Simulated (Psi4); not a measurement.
# C3H7I (SMILES CCCI): MP3/def2-SVP (core potential)

Aim: the vertical ionisation energy of C3H7I at MP3/def2-SVP (core potential), from 2 runs. Input form: a Python script.

The calculation is run with Psi4 1.11.

**1. The molecule**

C3H7I: 11 atoms, total charge 0, spin state singlet. As SMILES, `CCCI`. Geometry: relaxed at PBE0-D4/def2-TZVP. This is one conformer, not always the lowest.

Bond lengths: C1–C2 1.517 Å, C2–C3 1.510 Å, C3–I4 2.153 Å, C1–H5 1.092 Å, C1–H6 1.092 Å, C1–H7 1.094 Å, C2–H8 1.094 Å, C2–H9 1.098 Å, C3–H10 1.089 Å, C3–H11 1.087 Å. Some angles: C1–C2–C3 114.5°, C2–C3–I4 113.1°, C1–C2–H8 110.4°, C1–C2–H9 109.5°, C3–C2–H8 109.5°, C3–C2–H9 106.4°, C2–C1–H5 110.9°, C2–C1–H6 111.1°, C2–C1–H7 111.1°, C2–C3–H10 112.4°.

**2. The energy at MP3/def2-SVP (core potential)**

c3h7i.xyz

```xyz
11
C3H7I
C     -0.125200     1.299500    -0.133500
C      0.263600    -0.096100    -0.582400
C      0.133400    -1.155500     0.486200
I     -1.903200    -1.498100     1.094200
H      0.037200     2.024800    -0.933000
H     -1.178800     1.342200     0.150800
H      0.467000     1.614400     0.730200
H     -0.318100    -0.389200    -1.461100
H      1.316300    -0.099900    -0.895100
H      0.654300    -0.885400     1.403800
H      0.478900    -2.129600     0.148100
```

run.py

```python
import psi4

psi4.set_memory('1600 MB')
psi4.set_num_threads(1)
psi4.set_output_file('output.dat', False)

with open('c3h7i.xyz') as f:
    atoms = ''.join(f.readlines()[2:])
molecule = psi4.geometry('0 1\n' + atoms + 'symmetry c1\nno_reorient\nno_com')

psi4.set_options({
    'reference': 'rhf',
    'puream': True,
    'e_convergence': 1e-09,
    'd_convergence': 1e-08,
    'scf_type': 'pk',
    'num_frozen_docc': 7,
    'mp_type': 'conv',
})

e, wfn = psi4.energy('mp3/def2-SVP', return_wfn=True)
print(f'total energy {e:.8f} hartree = {e * 27.211386:.5f} eV')
```

Command:

```bash
python run.py
```

output.dat:

```text
[...]
    !!!  WARNING: ECP capability is in beta. Please check occupations closely.  !!!
[...]
  Running in c1 symmetry.
[...]
  Nuclear repulsion =  189.033418188228637
[...]
  Multiplicity = 1
[...]
  Nalpha       = 25
  Nbeta        = 25
[...]
    Number of basis functions: 103
[...]
   @RHF iter   1:  -414.08346524617235   -3.58040e+00   4.73292e-03 DIIS/ADIIS
[...]
   @RHF iter  12:  -414.24741072339151   -6.53699e-12   6.73357e-09 DIIS
[...]
    Orbital Energies [Eh]
    ---------------------
    Doubly Occupied:
       1A    -11.287776     2A    -11.244241     3A    -11.226904
       4A     -7.718909     5A     -5.575058     6A     -5.563459
       7A     -5.563293     8A     -2.270489     9A     -2.265403
      10A     -2.265242    11A     -2.253328    12A     -2.253320
      13A     -1.078334    14A     -0.955867    15A     -0.863861
      16A     -0.788261    17A     -0.644089    18A     -0.629994
      19A     -0.583667    20A     -0.521996    21A     -0.513566
      22A     -0.500962    23A     -0.433171    24A     -0.355828
      25A     -0.354030
[...]
  @RHF Final Energy:  -414.24741072339151
   => Energetics <=
    Nuclear Repulsion Energy =            189.0334181882286373
    One-Electron Energy =               -1051.1395597040809662
    Two-Electron Energy =                 447.8587307924607899
    Total Energy =                       -414.2474107233915106
[...]
 Multipole Moments:
 ------------------------------------------------------------------------------------
     Multipole            Electronic (a.u.)      Nuclear  (a.u.)        Total (a.u.)
 ------------------------------------------------------------------------------------
 L = 1.  Multiply by 2.5417464519 to convert [e a0] to [Debye]
 Dipole X            :         84.8529791          -84.0784507            0.7745285
 Dipole Y            :         67.6731760          -67.4401680            0.2330079
 Dipole Z            :        -47.7769455           47.4708651           -0.3060803
 Magnitude           :                                                    0.8647960
[...]
	SCS-MP2 Total Energy (a.u.)        :  -414.80030405527833
	SOS-MP2 Total Energy (a.u.)        :  -414.79785447393164
[...]
	SOS-PI-MP2 Total Energy (a.u.)     :  -414.84019630089625
[...]
	MP2 Total Energy (a.u.)            :  -414.80520321797155
[...]
	SCS-MP3 Total Energy (a.u.)        :  -414.81089982941461
[...]
	MP3 Total Energy (a.u.)            :  -414.84758631451660
[...]
```

Standard output:

```text
total energy -414.84758631 hartree = -11288.57780 eV
```

Wall time 12 s (1 thread of Intel Xeon Platinum 8488C (Sapphire Rapids), shared host); peak memory 0.88 GiB.

**3. The doublet cation**

c3h7i.py

```python
import psi4

psi4.set_memory(1600000000)
psi4.set_num_threads(1)
psi4.set_output_file('psi4.out', False)

molecule = psi4.geometry("""
1 2
C
C 1 1.516699
C 2 1.51036 1 114.45106
I 3 2.152854 2 113.14038 1 65.86111
H 1 1.09162 2 110.88354 3 177.20282
H 1 1.092118 5 107.95093 2 -121.93828
H 1 1.093545 5 107.85236 6 -116.2192
H 2 1.093799 3 109.54682 4 -58.68775
H 2 1.098168 8 106.26733 3 114.51696
H 3 1.089165 2 112.38906 8 -177.03119
H 3 1.087452 10 109.39781 2 125.58081
symmetry c1
no_reorient
no_com
""")

psi4.set_options({
    'basis': 'def2-SVP',
    'reference': 'uhf',
    'puream': True,
    'e_convergence': 1e-09,
    'd_convergence': 1e-08,
    'scf_type': 'pk',
    'num_frozen_docc': 7,
    'maxiter': 200,
    'mp_type': 'conv',
})

e, wfn = psi4.energy("mp3", molecule=molecule, return_wfn=True)
print(f'mp3 energy: {e:.10f} Eh')
```

Command:

```bash
python c3h7i.py
```

psi4.out:

```text
[...]
    !!!  WARNING: ECP capability is in beta. Please check occupations closely.  !!!
[...]
  Running in c1 symmetry.
[...]
  Nuclear repulsion =  189.033397408857923
[...]
  Multiplicity = 2
[...]
  Nalpha       = 25
  Nbeta        = 24
[...]
    Number of basis functions: 103
[...]
   @UHF iter   1:  -413.80169538134521   -3.29985e+00   3.97921e-03 DIIS/ADIIS
[...]
   @UHF iter  29:  -413.93238228167178   -6.25278e-12   2.54218e-09 DIIS
[...]
   @S^2 Observed:                7.596146156E-01
[...]
    Orbital Energies [Eh]
    ---------------------
    Alpha Occupied:
       1A    -11.503728     2A    -11.415682     3A    -11.383058
       4A     -8.031331     5A     -5.893163     6A     -5.877517
       7A     -5.866771     8A     -2.585173     9A     -2.582966
      10A     -2.572260    11A     -2.561947    12A     -2.560787
      13A     -1.282426    14A     -1.188525    15A     -1.096247
      16A     -0.980082    17A     -0.844839    18A     -0.812724
      19A     -0.764840    20A     -0.714140    21A     -0.692672
      22A     -0.676439    23A     -0.666965    24A     -0.649887
      25A     -0.630260
    Alpha Virtual:
[...]
  @UHF Final Energy:  -413.93238228167178
   => Energetics <=
    Nuclear Repulsion Energy =            189.0333974088579225
    One-Electron Energy =               -1039.1641120889260037
    Two-Electron Energy =                 436.1983323983963032
    Total Energy =                       -413.9323822816717779
  UHF NO Occupations:
  HONO-2 :   23  A 1.9986651
  HONO-1 :   24  A 1.9967411
[...]
 Multipole Moments:
 ------------------------------------------------------------------------------------
     Multipole            Electronic (a.u.)      Nuclear  (a.u.)        Total (a.u.)
 ------------------------------------------------------------------------------------
 L = 1.  Multiply by 2.5417464519 to convert [e a0] to [Debye]
 Dipole X            :         42.6098076          -43.3269854           -0.7171778
 Dipole Y            :        -48.0036156           48.3831265            0.3795109
 Dipole Z            :         14.0433289          -13.7466484            0.2966805
 Magnitude           :                                                    0.8639397
[...]
	SCS-MP2 Total Energy (a.u.)        :  -414.46009460392452
	SOS-MP2 Total Energy (a.u.)        :  -414.45877525461043
[...]
	SOS-PI-MP2 Total Energy (a.u.)     :  -414.49926702175958
[...]
	MP2 Total Energy (a.u.)            :  -414.46273330255281
[...]
	SCS-MP3 Total Energy (a.u.)        :  -414.47145409321411
[...]
	MP3 Total Energy (a.u.)            :  -414.50817125971116
[...]
```

Standard output:

```text
mp3 energy: -414.5081712597 Eh
```

Run time: 25 s. Hardware: 1 thread of Intel Xeon Platinum 8488C (Sapphire Rapids), shared host; peak memory 0.88 GiB.

**4. Outcome**

Level: MP3/def2-SVP (core potential), 7 core orbitals frozen.

```
                                                                  quantity          value
                                               singlet C3H7I: total energy  -414.84759 Eh
                        singlet C3H7I: HOMO energy (Hartree–Fock orbitals)       -9.63 eV
                        singlet C3H7I: LUMO energy (Hartree–Fock orbitals)        3.17 eV
                      singlet C3H7I: HOMO–LUMO gap (Hartree–Fock orbitals)       12.80 eV
                singlet C3H7I: correlation energy (7 core orbitals frozen)     -600.2 mEh
                                              doublet cation: total energy  -414.50817 Eh
doublet cation: HOMO energy (Hartree–Fock orbitals) (highest over α and β)      -16.60 eV
 doublet cation: LUMO energy (Hartree–Fock orbitals) (lowest over α and β)       -7.56 eV
               doublet cation: correlation energy (7 core orbitals frozen)     -575.8 mEh
                         doublet cation: ⟨S²⟩ of the reference determinant          0.760
                        vertical ionisation energy (to the doublet cation)       9.236 eV
```

The vertical ionisation energy comes to 9.24 eV (891 kJ/mol).
